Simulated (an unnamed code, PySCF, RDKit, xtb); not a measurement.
# C2H8N2Zn: ranking a sample of isomers, part 2 of 2

A sample of isomers of C2H8N2Zn is drawn. Aim: find which of them has the lowest free energy at 298.15 K, then its properties. The sample is small against all isomers, and the most stable one of this formula need not be in it. One structure proposed beforehand is put among the starts (marked given), to see whether the search confirms or beats it.

xtb, the unnamed code and PySCF; isolated molecules. Earlier steps stand in the parts before.

### Step 12. The ranking

Energies in kcal/mol from c578d; G adds the thermal terms to the CCSD(T)/def2-SVP + MP2/def2-TZVPP - MP2/def2-SVP energy. The columns left of the relaxed level are at the tight-binding geometries.

```csv
label,SMILES,spin,HF/STO-3G,r2SCAN-D4/def2-SVP,PBE0-D4/def2-SVP,HF/def2-SVP,MP2/def2-SVP,CCSD(T)/def2-SVP + MP2/def2-TZVPP - MP2/def2-SVP,G,share at equilibrium,T1
c578d,C[N](C)[Zn][NH2],singlet,0.0,0.0,0.0,0.0,0.0,0.0,0.0,100.0 %,0.013
c597,[CH3][Zn][N]([CH3])[NH2] ‡,singlet,35.1,20.9,20.3,23.6,22.0,26.8,26.2,< 0.1 %,0.012
c203,C[N](C)[Zn][NH2],triplet,-69.2,51.4,52.2,32.4,60.2,60.8,59.5,< 0.1 %,0.015
```

‡ marks the bonded skeleton alone, with all bonds drawn single: no Lewis structure was assigned that passes a check against the bond lengths.

Lowest found: c578d, `C[N](C)[Zn][NH2]`, a singlet. Bond lengths: C1–N3 1.433 Å, C2–N3 1.434 Å, N3–Zn5 1.811 Å, N4–Zn5 1.811 Å, C1–H6 1.113 Å, C1–H7 1.102 Å, C1–H8 1.113 Å, C2–H9 1.113 Å, C2–H10 1.102 Å, C2–H11 1.113 Å, N4–H12 1.016 Å, N4–H13 1.016 Å. Some angles: C1–N3–C2 113.2°, C1–N3–Zn5 123.6°, C2–N3–Zn5 123.3°, N3–Zn5–N4 175.5°, N3–C1–H6 112.7°, N3–C1–H7 111.6°, N3–C1–H8 112.6°, N3–C2–H9 112.6°, N3–C2–H10 111.6°, N3–C2–H11 112.6°.

```xyz
13

C     1.4283   -0.7268    1.2566
C    -0.1415    0.2286   -0.2761
N     0.7992    0.4687    0.7787
N     1.4031    3.8173    2.0100
Zn    1.1482    2.1170    1.4418
H     0.6988   -1.4618    1.6642
H     2.1473   -0.5119    2.0642
H     1.9918   -1.2622    0.4601
H     0.3263   -0.2481   -1.1661
H    -0.6074    1.1645   -0.6253
H    -0.9704   -0.4458    0.0347
H     1.1158    4.0536    2.9559
H     2.3117    4.2442    1.8508
```

### Step 13. Density, orbitals and dipole (PBE0/def2-SVPD)

The input, input.yaml:

```yaml
basis:
  gaussian:
    orbitals: def2-SVPD
crystal:
  periodic: [false, false, false]
  atoms:
    - {symbol: C, position_ang: [1.428330, -0.726793, 1.256585]}
    - {symbol: C, position_ang: [-0.141501, 0.228557, -0.276127]}
    - {symbol: "N", position_ang: [0.799222, 0.468695, 0.778715]}
    - {symbol: "N", position_ang: [1.403142, 3.817307, 2.010024]}
    - {symbol: Zn, position_ang: [1.148213, 2.116998, 1.441781]}
    - {symbol: H, position_ang: [0.698774, -1.461796, 1.664197]}
    - {symbol: H, position_ang: [2.147305, -0.511876, 2.064221]}
    - {symbol: H, position_ang: [1.991788, -1.262229, 0.460138]}
    - {symbol: H, position_ang: [0.326341, -0.248147, -1.166131]}
    - {symbol: H, position_ang: [-0.607411, 1.164509, -0.625280]}
    - {symbol: H, position_ang: [-0.970373, -0.445799, 0.034673]}
    - {symbol: H, position_ang: [1.115807, 4.053590, 2.955935]}
    - {symbol: H, position_ang: [2.311718, 4.244220, 1.850822]}
total_charge: 0
magnetization:
  spin_polarized: false
  initial_magnetization: 0
hamiltonian:
  xc: {name: PBE0}
output:
  forces: true
  orbitals: {seedname: orbitals}
```

Launch:

```sh
$ dft run input.yaml --threads 2 --pin off --max-ram 6090MiB --events-out events.jsonl --progress --plain --runs-dir runs
```

Output (excerpt; [...] marks lines left out):

```text
Warning: RAYON_NUM_THREADS=2 ignored (pool sized by the plan → 2); use --threads N
Functional definition: PBE0
  name "PBE0"
[...]
1741 factors; integrals over basis functions are off by at most 1.1e-3 eV
[...]
mean field -53581.36686703 eV, -1969.0789136085 hartree, gradient 5.6e-5 eV, S^2 0.000000; 0 other end points of the search recorded, 0 dependent functions left out
[...]
Atom 8 at     0.326341    -0.248147    -1.166131 Å, force     0.009113     0.039140     0.088692 eV/Å
Atom 9 at    -0.607411     1.164509    -0.625280 Å, force     0.044559    -0.050787     0.040194 eV/Å
Atom 10 at    -0.970373    -0.445799     0.034673 Å, force     0.080448     0.049550     0.021055 eV/Å
Atom 11 at     1.115807     4.053590     2.955935 Å, force    -0.028438     0.026445    -0.088785 eV/Å
Atom 12 at     2.311718     4.244220     1.850822 Å, force    -0.089406     0.015812    -0.032508 eV/Å
Dipole moment:     0.125823    -0.014400     0.134597 e Å
```

It took 6.3 s on 2 threads of Arm Neoverse V2, shared host; peak memory 0.54 GiB.

### Step 14. Electronic excitations (TD-PBE0/def2-SVPD)

An in-house driver calls PySCF's response routines at TD-PBE0/def2-SVPD; it has no typed input.

Output:

```text
coarse grid: 47816 points
cycle   1  E = -1968.9651991393  dE = -7.645e-02  |g| = 7.818e-01  |ddm| = 4.467e+00
cycle   2  E = -1968.7607526511  dE =  2.044e-01  |g| = 1.293e+00  |ddm| = 2.908e+00
cycle   3  E = -1969.0777281534  dE = -3.170e-01  |g| = 7.304e-02  |ddm| = 1.727e+00
cycle   4  E = -1969.0785445137  dE = -8.164e-04  |g| = 4.512e-02  |ddm| = 1.242e-01
cycle   5  E = -1969.0788810233  dE = -3.365e-04  |g| = 8.208e-03  |ddm| = 5.926e-02
cycle   6  E = -1969.0788941125  dE = -1.309e-05  |g| = 3.036e-03  |ddm| = 1.335e-02
cycle   7  E = -1969.0788961950  dE = -2.083e-06  |g| = 9.490e-04  |ddm| = 4.298e-03
final grid: 100416 points
cycle   8  E = -1969.0789216841  dE =  3.719e-07  |g| = 1.686e-03  |ddm| = 4.690e-03
cycle   9  E = -1969.0789203128  dE =  1.371e-06  |g| = 3.023e-03  |ddm| = 5.220e-03
cycle  10  E = -1969.0789222953  dE = -1.983e-06  |g| = 1.107e-04  |ddm| = 3.290e-03
cycle  11  E = -1969.0789222978  dE = -2.485e-09  |g| = 1.776e-05  |ddm| = 1.447e-04
cycle  12  E = -1969.0789222979  dE = -6.639e-11  |g| = 1.929e-06  |ddm| = 2.554e-05
converged SCF energy = -1969.0789222979

Static polarisability (au): isotropic 69.249, principal 55.524 64.240 87.983

Singlet excitations
state   eV       nm        f      main configurations
  1   4.0651    305.0   0.01060   H->L 0.98
  2   4.8521    255.5   0.00027   H->L+2 0.99
  3   5.0592    245.1   0.07788   H->L+1 0.93
  4   5.2041    238.2   0.08847   H-1->L 0.90
  5   5.6108    221.0   0.02370   H->L+3 0.97
  6   5.9545    208.2   0.00305   H-1->L+1 0.99
  7   6.4219    193.1   0.04956   H-1->L+2 0.93
  8   6.4367    192.6   0.02793   H->L+4 0.97

Triplet excitations (Tamm-Dancoff, eV): 3.7957 4.4125 4.6363
```

The roots found:

```csv
excited state,energy (eV),strength
1,4.065,0.0106
2,4.852,0.0003
3,5.059,0.0779
4,5.204,0.0885
5,5.611,0.0237
6,5.955,0.0031
7,6.422,0.0496
8,6.437,0.0279
```

### Step 15. NMR shieldings (GIAO PBE0/pcSseg-1)

An in-house driver calls PySCF's response routines at GIAO PBE0/pcSseg-1; it has no typed input.

Output:

```text
coarse grid: 47816 points
cycle   1  E = -1969.0731214988  dE = -5.868e-02  |g| = 1.158e+00  |ddm| = 3.235e+00
cycle   2  E = -1968.7707730920  dE =  3.023e-01  |g| = 2.121e+00  |ddm| = 1.616e+00
cycle   3  E = -1969.2216131753  dE = -4.508e-01  |g| = 8.230e-02  |ddm| = 1.006e+00
cycle   4  E = -1969.2219419493  dE = -3.288e-04  |g| = 6.607e-02  |ddm| = 9.195e-02
cycle   5  E = -1969.2227516933  dE = -8.097e-04  |g| = 9.906e-03  |ddm| = 4.437e-02
cycle   6  E = -1969.2227665885  dE = -1.490e-05  |g| = 3.114e-03  |ddm| = 7.300e-03
cycle   7  E = -1969.2227685997  dE = -2.011e-06  |g| = 5.403e-04  |ddm| = 2.093e-03
final grid: 100416 points
cycle   8  E = -1969.2228117637  dE =  1.435e-08  |g| = 8.066e-04  |ddm| = 1.193e-03
cycle   9  E = -1969.2228116124  dE =  1.513e-07  |g| = 1.528e-03  |ddm| = 1.253e-03
cycle  10  E = -1969.2228118537  dE = -2.413e-07  |g| = 1.462e-04  |ddm| = 6.874e-04
cycle  11  E = -1969.2228118575  dE = -3.811e-09  |g| = 2.268e-05  |ddm| = 1.013e-04
cycle  12  E = -1969.2228118576  dE = -9.140e-11  |g| = 6.642e-06  |ddm| = 2.219e-05
converged SCF energy = -1969.2228118576

GIAO shielding tensors (ppm)
atom      isotropic    diamagn.    paramagn.     s11        s22        s33       span
  0 C      138.687     241.029    -102.342    112.675    120.023    183.361     70.686
  1 C      138.744     244.826    -106.082    112.902    119.836    183.495     70.592
  2 N      249.377     321.414     -72.037    217.724    233.238    297.169     79.446
  3 N      292.663     310.955     -18.292    251.104    303.999    322.885     71.781
  4 Zn    1536.625    2525.023    -988.397   1112.616   1152.474   2344.786   1232.169
  5 H       28.629      28.379       0.250     23.728     26.307     35.850     12.123
  6 H       28.443      28.352       0.091     22.929     26.956     35.446     12.517
  7 H       28.636      28.241       0.395     23.747     26.312     35.850     12.103
  8 H       28.627      30.069      -1.443     23.726     26.280     35.875     12.149
  9 H       28.377      30.494      -2.117     22.786     26.927     35.419     12.633
 10 H       28.619      30.211      -1.592     23.707     26.276     35.874     12.167
 11 H       32.296      29.071       3.225     23.526     26.758     46.602     23.076
 12 H       32.295      28.937       3.357     23.527     26.754     46.603     23.076
```

Isotropic shieldings (absolute, not shifts):

```csv
atoms,shielding (ppm)
C1,138.7
C2,138.7
N3,249.4
N4,292.7
Zn5,1536.6
H6,28.63
H7,28.44
H8,28.64
H9,28.63
H10,28.38
H11,28.62
H12,32.30
H13,32.29
```

### Step 16. The cation at the same geometry (PBE0/def2-SVPD)

The input, input.yaml:

```yaml
crystal:
  periodic: [false, false, false]
  atoms:
    - {symbol: C, position_ang: [1.428330, -0.726793, 1.256585]}
    - {symbol: C, position_ang: [-0.141501, 0.228557, -0.276127]}
    - {symbol: N, position_ang: [0.799222, 0.468695, 0.778715]}
    - {symbol: N, position_ang: [1.403142, 3.817307, 2.010024]}
    - {symbol: Zn, position_ang: [1.148213, 2.116998, 1.441781]}
    - {symbol: H, position_ang: [0.698774, -1.461796, 1.664197]}
    - {symbol: H, position_ang: [2.147305, -0.511876, 2.064221]}
    - {symbol: H, position_ang: [1.991788, -1.262229, 0.460138]}
    - {symbol: H, position_ang: [0.326341, -0.248147, -1.166131]}
    - {symbol: H, position_ang: [-0.607411, 1.164509, -0.625280]}
    - {symbol: H, position_ang: [-0.970373, -0.445799, 0.034673]}
    - {symbol: H, position_ang: [1.115807, 4.053590, 2.955935]}
    - {symbol: H, position_ang: [2.311718, 4.244220, 1.850822]}
basis:
  gaussian:
    orbitals: def2-SVPD
total_charge: 1
magnetization:
  spin_polarized: true
  initial_magnetization: 1
hamiltonian:
  xc: pbe0
```

Launch:

```sh
$ dft run input.yaml --threads 2 --pin off --max-ram 6090MiB --events-out events.jsonl --progress --plain --runs-dir runs
```

Output (excerpt; [...] marks lines left out):

```text
Warning: RAYON_NUM_THREADS=2 ignored (pool sized by the plan → 2); use --threads N
[... 2 set-up lines as earlier in the session ...]
[...]
1631 factors; their error is unknown
[...]
mean field -53573.78477563 eV, -1968.8002768887 hartree, gradient 1.8e-5 eV, S^2 0.755414; 3 other end points of the search recorded, 0 dependent functions left out
reference -53573.78482053 eV, -1968.8002785389 hartree; 32, 31 occupied and 146, 147 virtual orbitals, 1631 factors
Total energy: -53573.78482053 eV, -1968.8002785389 hartree
```

It took 13 s on 2 threads of Arm Neoverse V2, shared host; peak memory 0.69 GiB.

Difference from the parent: 7.58 eV.

### Step 17. The anion at the same geometry (PBE0/def2-SVPD)

input.yaml, as its differences from that of step 16:

```diff
@@ -6,3 +6,3 @@
     - {symbol: N, position_ang: [0.799222, 0.468695, 0.778715]}
-    - {symbol: N, position_ang: [1.403142, 3.817307, 2.010024]}
+    - {symbol: "N", position_ang: [1.403142, 3.817307, 2.010024]}
     - {symbol: Zn, position_ang: [1.148213, 2.116998, 1.441781]}
@@ -19,3 +19,3 @@
     orbitals: def2-SVPD
-total_charge: 1
+total_charge: -1
 magnetization:
@@ -24,2 +24,4 @@
 hamiltonian:
-  xc: pbe0
+  xc: {name: PBE0}
+scf:
+  lower_state_search: off
```

Launch:

```sh
$ dft run input.yaml --threads 2 --pin off --max-ram 6090MiB --events-out events.jsonl --progress --plain --runs-dir runs
```

Output (excerpt; [...] marks lines left out):

```text
Warning: RAYON_NUM_THREADS=2 ignored (pool sized by the plan → 2); use --threads N
[... 2 set-up lines as earlier in the session ...]
[...]
1631 factors; their error is unknown
[...]
mean field -53580.46098751 eV, -1969.0456231502 hartree, gradient 4.6e-6 eV, S^2 0.751540; 0 other end points of the search recorded, 0 dependent functions left out
reference -53580.46103090 eV, -1969.0456247445 hartree; 33, 32 occupied and 145, 146 virtual orbitals, 1631 factors
Total energy: -53580.46103090 eV, -1969.0456247445 hartree
Checks for a lower state left out: stability, starts, cluster_reference, orbital_swaps, neighbouring_geometries, increment
```

It took 7.2 s on 2 threads of Arm Neoverse V2, shared host; peak memory 0.59 GiB.

Parent less the species with the added electron: -0.91 eV. The extra electron isn't bound at this geometry, so the number measures the basis, not the molecule.

### Step 18. The triplet at the same geometry (PBE0/def2-SVPD)

input.yaml, as its differences from that of step 17:

```diff
@@ -6,3 +6,3 @@
     - {symbol: N, position_ang: [0.799222, 0.468695, 0.778715]}
-    - {symbol: "N", position_ang: [1.403142, 3.817307, 2.010024]}
+    - {symbol: N, position_ang: [1.403142, 3.817307, 2.010024]}
     - {symbol: Zn, position_ang: [1.148213, 2.116998, 1.441781]}
@@ -17,11 +17,4 @@
 basis:
-  gaussian:
-    orbitals: def2-SVPD
-total_charge: -1
-magnetization:
-  spin_polarized: true
-  initial_magnetization: 1
-hamiltonian:
-  xc: {name: PBE0}
-scf:
-  lower_state_search: off
+  gaussian: {orbitals: def2-SVPD}
+magnetization: {spin_polarized: true, initial_magnetization: 2}
+hamiltonian: {xc: {name: PBE0}}
```

Launch:

```sh
$ dft run input.yaml --threads 2 --pin off --max-ram 6090MiB --events-out events.jsonl --progress --plain --runs-dir runs
```

Output (excerpt; [...] marks lines left out):

```text
Warning: RAYON_NUM_THREADS=2 ignored (pool sized by the plan → 2); use --threads N
[... 2 set-up lines as earlier in the session ...]
[...]
1631 factors; their error is unknown
[...]
mean field -53577.43979395 eV, -1968.9345963345 hartree, gradient 5.1e-6 eV, S^2 2.006370; 7 other end points of the search recorded, 0 dependent functions left out
reference -53577.43984133 eV, -1968.9345980759 hartree; 33, 31 occupied and 145, 147 virtual orbitals, 1631 factors
Total energy: -53577.43984133 eV, -1968.9345980759 hartree
```

Run time: 20 s. Hardware: 2 threads of Arm Neoverse V2, shared host; peak memory 0.68 GiB.

It lies 3.93 eV above the singlet.

### Step 19. Results

The summary covers parts 1 to 2.

```
                                           quantity                                                                   value
                             lowest structure found                                               C[N](C)[Zn][NH2], singlet
                                      next finalist          [CH3][Zn][N]([CH3])[NH2] ‡, singlet, 26.2 kcal/mol higher in G
          share at equilibrium, among the finalists                                                                 100.0 %
                                             funnel  10 starts, 5 minima at GFN2-xTB, 6 screening runs, 3 relaxed, 3 ranked
                     dipole moment (PBE0/def2-SVPD)                                                                  0.89 D
                       HOMO energy (PBE0/def2-SVPD)                                                                -5.67 eV
                       LUMO energy (PBE0/def2-SVPD)                                                                -0.38 eV
                     HOMO–LUMO gap (PBE0/def2-SVPD)                                                                 5.29 eV
              lowest excitation (TD-PBE0/def2-SVPD)                                                     4.07 eV (f = 0.011)
       strongest of the states computed, same level                                                     5.20 eV (f = 0.088)
lowest triplet excitation, same level, Tamm-Dancoff                                                                 3.80 eV
                         vertical ionisation energy                                                                 7.58 eV
                         vertical electron affinity                      -0.91 eV (unbound: the value depends on the basis)
                      vertical triplet less singlet                                                                +3.93 eV
```

In words: `C[N](C)[Zn][NH2]` comes out lowest. The margin of 26.2 kcal/mol over the next finalist is beyond the usual error of the last level; it says nothing of structures that weren't ranked. r2SCAN-D4/def2-SVP, PBE0-D4/def2-SVP, HF/def2-SVP and MP2/def2-SVP already put its bonding pattern lowest among the structures in one piece; HF/STO-3G favours the triplet C[N](C)[Zn][NH2]. The structure proposed beforehand is the winner. Lowest found is not proven lowest: the search is finite, and each finalist counts with one conformer. Only 1 drawn pattern was tried, so whole families of isomers are missing, and the result ranks this sample alone. The lowest isomer need not be the one that is made and kept in a bottle, which depends on barriers.

‡ marks the bonded skeleton alone, with all bonds drawn single: no Lewis structure was assigned that passes a check against the bond lengths.
